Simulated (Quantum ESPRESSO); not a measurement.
# SiTe6 (Pm-3m) in Quantum ESPRESSO: reference runs

Aim: a first look at SiTe6 with PBE, on the cell as given.

Everything below comes from runs of Quantum ESPRESSO 7.5. Logs are shortened: lines on timing, memory, paths and dates and some standing lists are left out, and cuts for length are marked.

### 1 The crystal as given

The structure is cubic, space group Pm-3m (No. 221). The conventional cell has a = 5.940 Å, b = 5.940 Å, c = 5.940 Å, α = 90.00°, β = 90.00°, γ = 90.00°. Si (site symmetry m-3m) is surrounded by 24 Te at 4.38 Å. Te (site symmetry 4mm) is surrounded by 5 Te at 2.46 Å.

The cell was built by a generator and needn't be a form met in nature.

### 2 Single point, PBE

pw.in reads:

```
&CONTROL
  calculation = 'scf'
  prefix = 'pwscf'
  outdir = './tmp'
  pseudo_dir = './pseudo'
  tprnfor = .true.
  tstress = .true.
  disk_io = 'nowf'
/
&SYSTEM
  ibrav = 0
  nat = 7
  ntyp = 2
  ecutwfc = 55
  ecutrho = 440
  nbnd = 28
  occupations = 'smearing'
  smearing = 'fd'
  degauss = 0.00367493
/
&ELECTRONS
  conv_thr = 1.4d-09
  electron_maxstep = 120
  mixing_beta = 0.5
/
ATOMIC_SPECIES
Si    28.0850 Si.pbe-n-rrkjus_psl.1.0.0.UPF
Te   127.6000 Te_pbe_v1.uspp.F.UPF
CELL_PARAMETERS angstrom
   5.9402766100    0.0000000000    0.0000000000
   0.0000000000    5.9402766100    0.0000000000
   0.0000000000    0.0000000000    5.9402766100
ATOMIC_POSITIONS crystal
Si     0.0000000000    0.0000000000    0.0000000000
Te     0.2070000000    0.5000000000    0.5000000000
Te     0.5000000000    0.2070000000    0.5000000000
Te     0.7930000000    0.5000000000    0.5000000000
Te     0.5000000000    0.7930000000    0.5000000000
Te     0.5000000000    0.5000000000    0.2070000000
Te     0.5000000000    0.5000000000    0.7930000000
K_POINTS automatic
5 5 5 0 0 0
```

Potentials or basis: SSSP 1.3 efficiency PBE.

On the command line:

```bash
$ OMP_NUM_THREADS=1 pw.x -in pw.in > pw.out
```

pw.out:

```text
This program is part of the open-source Quantum ESPRESSO suite
     for quantum simulation of materials; please cite
[... 9 lines left out ...]
     --------------------
     sticks:   dense  smooth     PW     G-vecs:    dense   smooth      PW
     Sum        4405    2217    609               220303    78205   11363

     Using Slab Decomposition

     bravais-lattice index     =            0
     lattice parameter (alat)  =      11.2255  a.u.
     unit-cell volume          =    1414.5445 (a.u.)^3
     number of atoms/cell      =            7
     number of atomic types    =            2
     number of electrons       =        40.00
     number of Kohn-Sham states=           28
     kinetic-energy cutoff     =      55.0000  Ry
     charge density cutoff     =     440.0000  Ry
     scf convergence threshold =      1.4E-09
     mixing beta               =       0.5000
     number of iterations used =            8  plain     mixing
     Exchange-correlation= SLA  PW   PBE  PBE
                           (   1   4   3   4   0   0   0)

     celldm(1)=  11.225496  celldm(2)=   0.000000  celldm(3)=   0.000000
     celldm(4)=   0.000000  celldm(5)=   0.000000  celldm(6)=   0.000000

     crystal axes: (cart. coord. in units of alat)
               a(1) = (   1.000000   0.000000   0.000000 )
               a(2) = (   0.000000   1.000000   0.000000 )
               a(3) = (   0.000000   0.000000   1.000000 )

     reciprocal axes: (cart. coord. in units 2 pi/alat)
               b(1) = (  1.000000  0.000000  0.000000 )
               b(2) = (  0.000000  1.000000  0.000000 )
               b(3) = (  0.000000  0.000000  1.000000 )

     PseudoPot. # 1 for Si read from file:
     Si.pbe-n-rrkjus_psl.1.0.0.UPF
     Pseudo is Ultrasoft + core correction, Zval =  4.0
     Generated using "atomic" code by A. Dal Corso  v.5.1
     Using radial grid of 1141 points,  6 beta functions with:
                l(1) =   0
                l(2) =   0
                l(3) =   1
                l(4) =   1
                l(5) =   2
                l(6) =   2
     Q(r) pseudized with 0 coefficients

     PseudoPot. # 2 for Te read from file:
     Te_pbe_v1.uspp.F.UPF
     Pseudo is Ultrasoft + core correction, Zval =  6.0
     Generated by new atomic code, or converted to UPF format
     Using radial grid of  891 points,  5 beta functions with:
                l(1) =   0
                l(2) =   0
                l(3) =   1
                l(4) =   1
                l(5) =   2
     Q(r) pseudized with  6 coefficients,  rinner =    1.800   1.800   1.800
                                                       1.800   1.800

     atomic species   valence    mass     pseudopotential
     Si                4.00    28.08500     Si( 1.00)
     Te                6.00   127.60000     Te( 1.00)

     48 Sym. Ops., with inversion, found

   Cartesian axes

     site n.     atom                  positions (alat units)
         1        Si     tau(   1) = (   0.0000000   0.0000000   0.0000000  )
         2        Te     tau(   2) = (   0.2070000   0.5000000   0.5000000  )
         3        Te     tau(   3) = (   0.5000000   0.2070000   0.5000000  )
         4        Te     tau(   4) = (   0.7930000   0.5000000   0.5000000  )
         5        Te     tau(   5) = (   0.5000000   0.7930000   0.5000000  )
         6        Te     tau(   6) = (   0.5000000   0.5000000   0.2070000  )
         7        Te     tau(   7) = (   0.5000000   0.5000000   0.7930000  )

     number of k points=    10  Fermi-Dirac smearing, width (Ry)=  0.0037
                       cart. coord. in units 2pi/alat
        k(    1) = (   0.0000000   0.0000000   0.0000000), wk =   0.0160000
        k(    2) = (   0.0000000   0.0000000   0.2000000), wk =   0.0960000
        k(    3) = (   0.0000000   0.0000000   0.4000000), wk =   0.0960000
        k(    4) = (   0.0000000   0.2000000   0.2000000), wk =   0.1920000
        k(    5) = (   0.0000000   0.2000000   0.4000000), wk =   0.3840000
        k(    6) = (   0.0000000   0.4000000   0.4000000), wk =   0.1920000
        k(    7) = (   0.2000000   0.2000000   0.2000000), wk =   0.1280000
        k(    8) = (   0.2000000   0.2000000   0.4000000), wk =   0.3840000
        k(    9) = (   0.2000000   0.4000000   0.4000000), wk =   0.3840000
        k(   10) = (   0.4000000   0.4000000   0.4000000), wk =   0.1280000

     Dense  grid:   220303 G-vectors     FFT dimensions: (  75,  75,  75)

     Smooth grid:    78205 G-vectors     FFT dimensions: (  54,  54,  54)

     Initial potential from superposition of free atoms

     starting charge      39.9981, renormalised to      40.0000
     Starting wfcs are   28 randomized atomic wfcs

     Self-consistent Calculation

     iteration #  1     ecut=    55.00 Ry     beta= 0.50
     Davidson diagonalization with overlap
     ethr =  1.00E-02,  avg # of iterations =  4.4

     Threshold (ethr) on eigenvalues was too large:
     Diagonalizing with lowered threshold

     Davidson diagonalization with overlap
     ethr =  4.19E-04,  avg # of iterations =  4.4

     total energy              =    -167.99190606 Ry
     estimated scf accuracy    <       0.14602427 Ry

     iteration #  2     ecut=    55.00 Ry     beta= 0.50
     Davidson diagonalization with overlap
     ethr =  3.65E-04,  avg # of iterations =  3.1
[... 71 lines left out ...]
     total energy              =    -168.07272213 Ry
     estimated scf accuracy    <          1.7E-09 Ry

     iteration # 13     ecut=    55.00 Ry     beta= 0.50
     Davidson diagonalization with overlap
     ethr =  4.19E-12,  avg # of iterations =  4.7

     End of self-consistent calculation

          k = 0.0000 0.0000 0.0000 (  9771 PWs)   bands (ev):

   -13.6941  -7.3466  -7.3466  -7.3466  -5.8681  -5.8681  -3.8871   0.3250
     0.3250   0.3250   0.9942   3.8851   3.8851   3.8851   4.6088   4.6088
     4.6088   7.2931   7.2931   7.2931   7.2987   7.2987   8.8501   8.8501
     8.8501   9.2602  10.7661  10.7661

          k = 0.0000 0.0000 0.2000 (  9751 PWs)   bands (ev):

   -13.6588  -8.0036  -7.3326  -7.3326  -5.8659  -5.1698  -3.4509   0.0656
     0.0656   0.3294   0.9474   3.6177   3.8090   4.1155   4.1155   5.0704
     5.0704   5.6284   7.3311   7.3311   7.3345   7.7116   8.6264   8.6264
     9.1622  10.5223  10.5263  11.2076
[... 50 lines left out ...]
          k = 0.4000 0.4000 0.4000 (  9754 PWs)   bands (ev):

   -13.3932  -8.5780  -8.5780  -8.5463  -2.3002  -2.3002  -1.5146  -0.7831
    -0.7763  -0.7763   0.5113   0.5113   1.0073   2.8420   5.6946   5.9289
     5.9289   6.7833   6.7833   6.8747   7.6626   7.6626   7.9794   8.7812
     9.1194   9.1194   9.9429  11.7519

     the Fermi energy is     7.3675 ev

!    total energy              =    -168.07272213 Ry
     estimated scf accuracy    <          7.4E-10 Ry
     smearing contrib. (-TS)   =      -0.00431745 Ry
     internal energy E=F+TS    =    -168.06840468 Ry

     The total energy is F=E-TS. E is the sum of the following terms:
     one-electron contribution =     -19.89050955 Ry
     hartree contribution      =      28.60828619 Ry
     xc contribution           =     -94.79727135 Ry
     ewald contribution        =     -81.98890997 Ry

     convergence has been achieved in  13 iterations

     Forces acting on atoms (cartesian axes, Ry/au):

     atom    1 type  1   force =     0.00000000    0.00000000    0.00000000
     atom    2 type  2   force =    -0.56266602    0.00000000    0.00000000
     atom    3 type  2   force =     0.00000000   -0.56266602    0.00000000
     atom    4 type  2   force =     0.56266602    0.00000000    0.00000000
     atom    5 type  2   force =     0.00000000    0.56266602    0.00000000
     atom    6 type  2   force =     0.00000000    0.00000000   -0.56266602
     atom    7 type  2   force =     0.00000000    0.00000000    0.56266602

     Total force =     1.378245     Total SCF correction =     0.000054

     Computing stress (Cartesian axis) and pressure

          total   stress  (Ry/bohr**3)                   (kbar)     P=      674.46
   0.00458489   0.00000000   0.00000000          674.46        0.00        0.00
   0.00000000   0.00458489   0.00000000            0.00      674.46        0.00
   0.00000000   0.00000000   0.00458489            0.00        0.00      674.46

=------------------------------------------------------------------------------=
   JOB DONE.
=------------------------------------------------------------------------------=
```

It took 85 s on 1 thread of Intel Xeon 6975P-C (Granite Rapids), shared host; peak memory 0.83 GiB.

What came out:

```yaml
Free_energy: -2286.7459 eV
Pressure: 67.4 GPa
Largest_force: 14.467 eV/Å
Band_gap_on_the_k_mesh: none (metal or under the smearing width)
```

Forces on the atoms (eV/Å):
```
Si    0.000   0.000   0.000
Te  -14.467   0.000   0.000
Te    0.000 -14.467   0.000
Te   14.467   0.000   0.000
Te    0.000  14.467   0.000
Te    0.000   0.000 -14.467
Te    0.000   0.000  14.467
```

Caveat: the pressure on the cell as given is tens of GPa; forces of over 1 eV/Å show positions far from the minimum, so gaps and moduli don't describe the material at rest. The run has no spin-orbit coupling, so splittings on Te are missing.
